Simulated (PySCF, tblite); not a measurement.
**C₃H₇F₂GaSi: geometry, infrared bands and NMR shifts**

What infrared bands and NMR shifts should C₃H₇F₂GaSi (`[F][GaH]/[CH]=C(/F)C[SiH3]`) show?

The runs use tblite 0.8.0 and PySCF 2.14.0, with density-fitted response routines of our own; the level of theory stands in each step. All values are computed, except where a source is named. Atoms are numbered from 0 throughout.

### 1 Starting geometry

14 atoms, charge 0, multiplicity 1; geometry from: force field or distance geometry start.

Bonds of the start (Å): F0–Ga1 1.97, Ga1–C2 2.12, C2–C3 1.32, C3–F4 1.35, C3–C5 1.49, C5–Si6 1.86, Ga1–H7 1.42, C2–H8 1.10, C5–H9 1.11, C5–H10 1.10, Si6–H11 1.48, Si6–H12 1.47, Si6–H13 1.49.

### 2 Relaxing the molecule with GFN2-xTB

Job settings and geometry (Å):

```
{"job": {"kind": "relax", "xc": "GFN2-xTB", "basis": "xTB"}, "charge": 0, "multiplicity": 1}
F      1.800000    -2.144900    -0.666100
Ga     2.393900    -0.267400    -0.588900
C      1.259300     1.335200     0.200200
C      0.116800     1.088500     0.814900
F     -0.586800     2.130100     1.310700
C     -0.444500    -0.274900     1.036900
Si    -2.119400    -0.493300     0.260900
H      3.787300    -0.533000    -0.569200
H      1.603500     2.370700     0.076900
H     -0.473000    -0.487900     2.128700
H      0.207500    -1.041200     0.581600
H     -2.275600    -1.923000    -0.072200
H     -3.218900     0.035100     1.073100
H     -2.051000     0.205400    -1.049600
```

Launch:

```
OMP_NUM_THREADS=1 python probes_run.py task.json out
```

One launch serves the whole session: the jobs run in the order shown.

The program printed:

```text
step      E/eV     max force
  0    -609.27784    3.063
  1    -609.52071    1.567
  2    -609.65368    0.893
  3    -609.70532    0.714
  4    -609.72987    0.754
  5    -609.76258    0.727
  6    -609.79008    0.584
  7    -609.81236    0.464
  8    -609.83011    0.495
  9    -609.84271    0.380
 10    -609.85019    0.292
 11    -609.85914    0.392
 12    -609.86647    0.358
 13    -609.87246    0.252
 14    -609.87792    0.207
 15    -609.88359    0.226
 16    -609.88860    0.271
 17    -609.89286    0.231
 18    -609.89656    0.139
 19    -609.89977    0.141
 20    -609.90273    0.138
 21    -609.90530    0.154
 22    -609.90726    0.123
 23    -609.90872    0.103
 24    -609.90991    0.090
 25    -609.91100    0.096
 26    -609.91202    0.081
 27    -609.91293    0.078
 28    -609.91376    0.082
 29    -609.91447    0.059
 30    -609.91502    0.055
 31    -609.91546    0.049
 32    -609.91585    0.053
 33    -609.91624    0.058
 34    -609.91665    0.054
 35    -609.91711    0.066
 36    -609.91760    0.061
 37    -609.91806    0.044
 38    -609.91847    0.043
 39    -609.91886    0.055
 40    -609.91931    0.069
 41    -609.91990    0.068
 42    -609.92063    0.061
 43    -609.92139    0.060
 44    -609.92206    0.081
 45    -609.92278    0.104
 46    -609.92372    0.111
 47    -609.92509    0.095
 48    -609.92711    0.144
 49    -609.92978    0.183
 50    -609.93309    0.160
 51    -609.93685    0.131
 52    -609.94052    0.133
 53    -609.94329    0.129
 54    -609.94340    0.407
 55    -609.94817    0.223
 56    -609.95104    0.113
 57    -609.95589    0.157
 58    -609.96093    0.181
 59    -609.96495    0.189
 60    -609.96855    0.161
 61    -609.96973    0.157
 62    -609.97232    0.106
 63    -609.97335    0.092
 64    -609.97504    0.079
 65    -609.97661    0.094
 66    -609.97756    0.089
 67    -609.97838    0.059
 68    -609.97891    0.046
 69    -609.97929    0.053
 70    -609.97964    0.051
 71    -609.98007    0.057
 72    -609.98083    0.073
 73    -609.98180    0.081
 74    -609.98278    0.078
 75    -609.98332    0.045
 76    -609.98357    0.043
 77    -609.98378    0.049
 78    -609.98414    0.063
 79    -609.98466    0.078
 80    -609.98535    0.076
 81    -609.98590    0.038
 82    -609.98622    0.040
 83    -609.98646    0.034
 84    -609.98668    0.033
 85    -609.98688    0.031
 86    -609.98714    0.040
 87    -609.98747    0.038
 88    -609.98794    0.045
 89    -609.98843    0.058
 90    -609.98899    0.063
 91    -609.98948    0.051
 92    -609.98994    0.057
 93    -609.99052    0.065
 94    -609.99158    0.097
 95    -609.99334    0.145
 96    -609.99547    0.149
 97    -609.99719    0.107
 98    -609.99808    0.063
 99    -609.99848    0.055
100    -609.99901    0.062
101    -610.00006    0.075
102    -610.00128    0.056
103    -610.00176    0.038
104    -610.00192    0.040
105    -610.00203    0.039
106    -610.00215    0.037
107    -610.00230    0.031
108    -610.00248    0.022
109    -610.00271    0.031
110    -610.00289    0.035
111    -610.00303    0.031
112    -610.00315    0.026
113    -610.00328    0.029
114    -610.00352    0.039
115    -610.00396    0.058
116    -610.00452    0.063
117    -610.00492    0.044
118    -610.00512    0.020
119    -610.00520    0.016
120    -610.00525    0.018
121    -610.00530    0.017
122    -610.00535    0.015
123    -610.00540    0.016
124    -610.00546    0.022
125    -610.00555    0.023
126    -610.00564    0.020
127    -610.00569    0.018
128    -610.00572    0.018
129    -610.00577    0.017
130    -610.00583    0.021
131    -610.00590    0.026
132    -610.00597    0.023
133    -610.00604    0.018
134    -610.00612    0.019
135    -610.00619    0.017
136    -610.00623    0.015
137    -610.00626    0.011
138    -610.00628    0.013
139    -610.00631    0.015
140    -610.00637    0.021
141    -610.00645    0.028
142    -610.00654    0.030
143    -610.00662    0.028
144    -610.00668    0.019
145    -610.00671    0.008
```

Step by step: (not every step is listed)

```
step  energy from step 0 (eV)  largest force (eV/Å)
   0                   0.0000                3.0630
   1                  -0.2429                1.5668
   2                  -0.3758                0.8930
   3                  -0.4275                0.7143
   4                  -0.4520                0.7542
   5                  -0.4847                0.7267
   6                  -0.5122                0.5838
   7                  -0.5345                0.4640
   8                  -0.5523                0.4952
  21                  -0.6275                0.1537
  34                  -0.6388                0.0542
  47                  -0.6472                0.0949
  60                  -0.6907                0.1608
  73                  -0.7040                0.0815
  86                  -0.7093                0.0402
  99                  -0.7206                0.0554
 112                  -0.7253                0.0258
 125                  -0.7277                0.0235
 138                  -0.7284                0.0130
 140                  -0.7285                0.0212
 141                  -0.7286                0.0277
 142                  -0.7287                0.0302
 143                  -0.7288                0.0284
 144                  -0.7288                0.0187
 145                  -0.7289                0.0084
```

Close pairs (by a distance rule), those that changed most:

```
   bond  before (Å)  after (Å)  change (Å)
 F0–Ga1       1.971      1.754      -0.217
 Ga1–H7       1.419      1.554      +0.136
 Ga1–C2       2.116      1.990      -0.126
 C5–Si6       1.859      1.920      +0.061
  C5–H9       1.113      1.089      -0.023
  C2–H8       1.098      1.084      -0.014
Si6–H11       1.476      1.462      -0.014
  C3–C5       1.491      1.477      -0.014
```

The next job starts from the end point, and lists it.

### 3 Vibrational analysis with GFN2-xTB

Job settings and geometry (Å):

```
{"job": {"kind": "ir", "xc": "GFN2-xTB", "basis": "xTB"}, "charge": 0, "multiplicity": 1}
F      1.594615    -1.916665    -0.551101
Ga     1.977469    -0.216949    -0.751190
C      1.229110     1.207576     0.419431
C      0.194067     0.958939     1.216895
F     -0.339437     1.975713     1.945797
C     -0.531926    -0.317434     1.379944
Si    -1.764461    -0.559191    -0.071711
H      3.026120    -0.060992    -1.888017
H      1.634749     2.212136     0.388529
H     -1.052107    -0.321377     2.336951
H      0.179343    -1.144977     1.363468
H     -2.425260    -1.849837     0.117287
H     -2.738324     0.534543    -0.042810
H     -0.984637    -0.501959    -1.325587
```

The program printed:

```text
mode    cm-1     km/mol
  1      36.8      4.56
  2      58.9      2.56
  3     119.7     12.79
  4     134.0      0.33
  5     141.6      1.96
  6     155.1      2.66
  7     194.1      7.17
  8     311.7     40.25
  9     334.0     75.25
 10     414.5     15.90
 11     455.5     78.36
 12     505.1     16.17
 13     507.8     40.57
 14     519.6     21.85
 15     549.4     87.95
 16     637.7     17.71
 17     718.2     49.82
 18     745.0     88.35
 19     771.5    343.76
 20     778.6    113.71
 21     785.8    177.15
 22     796.8     74.51
 23     898.8     90.33
 24    1033.7    137.19
 25    1111.3      2.18
 26    1178.2     62.83
 27    1230.7    109.39
 28    1427.9      7.11
 29    1636.9    318.04
 30    1658.6    492.64
 31    2121.2    327.27
 32    2266.8    243.14
 33    2284.6    281.51
 34    2976.3      4.11
 35    3008.5     13.58
 36    3019.9     10.53
```

Which atoms move in the most intense modes:

```
cm⁻¹  km/mol                                  atoms
 772   343.8  H8 27 %, H12 22 %, H11 19 %, H13 18 %
 786   177.2                     H12 46 %, H13 45 %
1034   137.2     H8 36 %, C3 20 %, H9 16 %, F4 11 %
1637   318.0                       C3 58 %, C2 38 %
1659   492.6                                H7 98 %
2121   327.3                               H13 97 %
2267   243.1                               H12 96 %
2285   281.5                               H11 96 %
```

### 4 Shielding tensors: PBE0/pcSseg-1

The job, as its differences from that of step 3:

```diff
@@ -1,2 +1,2 @@
-{"job": {"kind": "ir", "xc": "GFN2-xTB", "basis": "xTB"}, "charge": 0, "multiplicity": 1}
+{"job": {"kind": "nmr", "xc": "PBE0", "basis": "pcSseg-1"}, "charge": 0, "multiplicity": 1}
 F      1.594615    -1.916665    -0.551101
```

Method: GIAO PBE0/pcSseg-1 NMR shielding, non-relativistic, gas phase.

The program printed:

```text
coarse grid: 57272 points
cycle   1  E = -2531.4463746158  dE = -9.830e-03  |g| = 1.242e+00  |ddm| = 3.508e+00
cycle   2  E = -2531.1460930405  dE =  3.003e-01  |g| = 1.880e+00  |ddm| = 1.697e+00
cycle   3  E = -2531.6133649411  dE = -4.673e-01  |g| = 2.889e-01  |ddm| = 1.163e+00
cycle   4  E = -2531.6256100132  dE = -1.225e-02  |g| = 7.879e-02  |ddm| = 1.995e-01
cycle   5  E = -2531.6263916715  dE = -7.817e-04  |g| = 1.790e-02  |ddm| = 5.237e-02
cycle   6  E = -2531.6264603526  dE = -6.868e-05  |g| = 7.757e-03  |ddm| = 2.011e-02
cycle   7  E = -2531.6264741918  dE = -1.384e-05  |g| = 1.420e-03  |ddm| = 6.801e-03
cycle   8  E = -2531.6264745630  dE = -3.711e-07  |g| = 4.979e-04  |ddm| = 1.398e-03
final grid: 119656 points
cycle   9  E = -2531.6264327508  dE = -1.246e-08  |g| = 6.963e-04  |ddm| = 1.692e-03
cycle  10  E = -2531.6264326641  dE =  8.671e-08  |g| = 9.758e-04  |ddm| = 1.342e-03
cycle  11  E = -2531.6264328500  dE = -1.859e-07  |g| = 9.939e-05  |ddm| = 7.851e-04
cycle  12  E = -2531.6264328520  dE = -1.986e-09  |g| = 9.222e-06  |ddm| = 7.752e-05
cycle  13  E = -2531.6264328520  dE = -1.774e-11  |g| = 6.841e-06  |ddm| = 1.297e-05
converged SCF energy = -2531.6264328520

GIAO shielding tensors (ppm)
atom      isotropic    diamagn.    paramagn.     s11        s22        s33       span
  0 F      303.914     477.787    -173.872    151.086    314.042    446.616    295.529
  1 Ga    1365.296    2637.934   -1272.638   1173.343   1250.988   1671.556    498.213
  2 C       81.264     265.194    -183.930     -7.687    101.250    150.228    157.915
  3 C       -2.550     253.626    -256.176   -123.817     51.135     65.031    188.848
  4 F      207.410     475.289    -267.879     97.666    244.534    280.028    182.362
  5 C      165.875     257.341     -91.466    148.118    153.977    195.531     47.414
  6 Si     390.741     880.214    -489.473    318.693    404.895    448.634    129.941
  7 H       25.882      26.965      -1.083     19.731     19.940     37.977     18.246
  8 H       26.016      31.137      -5.121     24.030     25.753     28.264      4.234
  9 H       29.840      30.049      -0.209     25.687     28.087     35.746     10.059
 10 H       28.553      32.580      -4.028     24.231     28.841     32.586      8.355
 11 H       27.242      29.025      -1.782     24.167     24.478     33.082      8.915
 12 H       27.373      29.347      -1.974     23.998     25.757     32.364      8.365
 13 H       27.907      30.637      -2.730     24.263     28.882     30.575      6.313
```

Wall time 22 s (1 thread of AMD EPYC 9B45, shared host); peak memory 0.98 GiB.

Shifts follow as δ = σ(reference) − σ, with reference shieldings (ppm) from runs at the same level and on the same kind of geometry: ¹H TMS 31.72, ¹³C TMS 186.9, ²⁹Si TMS 349.2, ¹⁹F CFCl3 170.9. The references are single molecules in the gas phase, so shifts against H2O, NH3, PH3, H3PO4 or CFCl3 are not on the usual liquid scales and can be off by tens of ppm. Atoms listed in one row are averaged.

```
        atoms                                  environment  σ (ppm)  δ (ppm)
           C3              fully substituted alkene carbon     -2.6    189.5
           C2                                    alkene CH     81.3    105.7
           C5                 allylic sp3 CH2 bonded to Si    165.9     21.0
           H7              hydrogen on a Ga bonded to C, F    25.88     5.83
           H8                     hydrogen on an alkene CH    26.02     5.70
H11, H12, H13            hydrogen on a silicon bonded to C    27.51     4.21
      H9, H10  hydrogen on an allylic sp3 CH2 bonded to Si    29.20     2.52
           F4                             vinylic fluorine    207.4    -36.5
           F0                        fluorine bonded to Ga    303.9   -133.0
          Ga1                         Ga bonded to C, F, H     1365        –
          Si6                     silicon bonded to C, 3 H    390.7    -41.6
```

Charges from the same density, by scheme (e):

```
atoms  Mulliken    IAO  Hirshfeld  ESP fit
   F0     -0.51  -0.54      -0.30    -0.46
  Ga1      0.93   0.88       0.52     0.97
   C2     -0.59  -0.53      -0.22    -0.86
   C3      0.28   0.34       0.10     0.51
   F4     -0.28  -0.28      -0.09    -0.20
   C5     -0.55  -0.56      -0.16    -0.49
  Si6      0.54   0.64       0.33     0.40
```

Mayer bond orders: F0–Ga1 0.79, Ga1–C2 0.83, C2–C3 1.79, C3–F4 0.94, C3–C5 1.06, C5–Si6 0.86.

The fields below are evaluated on a grid from the run's orbitals.

Frontier orbitals at PBE0/pcSseg-1, with the share of their density that lies nearest to each atom:

```
orbital  energy (eV)                     lies on
   HOMO        -7.54    C2 43 %; C3 21 %; F4 7 %
   LUMO        -1.63  Ga1 38 %; C3 16 %; H7 12 %
```

ELF in a plane through or near 5 of the atoms.

Ten even steps from ' ' (0.00) to '@' (1.00):
```
                                                        
                                                        
                                                        
                          --++==::                      
                ......    **%%%%##==                    
                ==**++    ====++%%++                    
              ..++%%##++++==##**==..                    
              ..==**--::@@--..==..                      
              ..==##==..##==####==--..                  
        ......::::==####--..++##%%##==..                
      ==%%%%**..++##::--..  --%%%%++::::..              
      %%@@@@@@..##====..    ..==..  ::%%##==..          
      %%@@@@@@==::::..::    ..::..::%%@@@@@@++          
      ==@@@@@@==..::====::  ..::--%%@@@@@@@@##          
        --**--    ..----..      ..**@@@@@@@@++          
                    ::..          ::##@@@@**            
                                                        
                                                        
                                                        
                                                        
```
The map spans 12.3 Å across and 10.2 Å up, centred on the molecule. Atoms in the plane (x, y in Å): Ga1 (-2.2, -0.7), C2 (-1.3, 1.1), C3 (0.0, 1.3), F4 (0.5, 2.5), H11 (2.5, -1.8).

On the surface of density 0.002 e/bohr³ the electrostatic potential runs from -1.41 V near F0 to 2.49 V near Ga1.

### 5 Outcome

```
                                                              quantity                       value
                             strongest single infrared mode (GFN2-xTB)       1659 cm⁻¹, 493 km/mol
                                          zero-point energy (GFN2-xTB)               50.8 kcal/mol
                                ¹³C shifts against TMS (PBE0/pcSseg-1)      189.5, 105.7, 21.0 ppm
¹H shifts against TMS (PBE0/pcSseg-1, means over atoms taken as alike)  5.83, 5.70, 4.21, 2.52 ppm
                              ¹⁹F shifts against CFCl3 (PBE0/pcSseg-1)           -36.5, -133.0 ppm
                               ²⁹Si shifts against TMS (PBE0/pcSseg-1)                   -41.6 ppm
                                      shieldings of Ga (PBE0/pcSseg-1)              Ga1 1365.3 ppm
                                 surface potential, least and greatest          -1.41 V and 2.49 V
```

What this shows: Relaxing lowered the energy by 0.729 eV in 145 steps; the close pair that moved most is F0–Ga1, from 1.971 to 1.754 Å. No mode is imaginary among the 36: a minimum at this level. The strongest single mode, at 1659 cm⁻¹, moves mainly H7. GFN2-xTB is a fitted tight-binding method: band positions and strengths are rough. Its intensities can rank the bands wrongly. At PBE0/pcSseg-1: The largest span, 498 ppm, is at Ga1, where the paramagnetic term is -1273 ppm. At PBE0/pcSseg-1, counted by nearest atom on the grid, the HOMO lies on C2 43 %; C3 21 %, the LUMO on Ga1 38 %; C3 16 %. Spin-orbit coupling is left out, which matters for shieldings and couplings at and beside the heavy atoms.
